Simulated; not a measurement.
# CdAg3: one candidate of a structure search, part 4 of 4

The task: take a trial cell of CdAg3 to zero force and stress.

DFT PBE, scalar-relativistic, plane waves, PAW. Earlier steps stand in the parts before.

### 7 Outcome

This closing draws on all 4 parts. Changes of volume or cell count from the first structure of part 1.

| quantity | value |
| --- | --- |
| symmetry at the end (tolerance 0.05 Å) | layer group p6/mmm (No. 80) |
| relaxed cell | a = 5.663 Å, b = 5.663 Å, γ = 120.0° |
| area | 6.94 Å²/atom |
| thickness between outermost nuclei | 0.00 Å |
| energy over the elements | +0.37 eV/atom |
| gap on the mesh | none (metal) |

The symmetry goes from layer group p-62m (No. 79) to layer group p6/mmm (No. 80), and the area per atom shrinks by 33.9 % from the first guess. With a positive formation energy it can't be a ground state. No finished test with a distortion of lower symmetry is shown, so the end may be a saddle point. 

Timing: 5 of the runs behind this (inputs of 4 atoms) took 30 s to 7.2 min of wall time each (median 4.5 min), on one thread of Arm Neoverse N1. The hosts were shared, and the program was a development build.
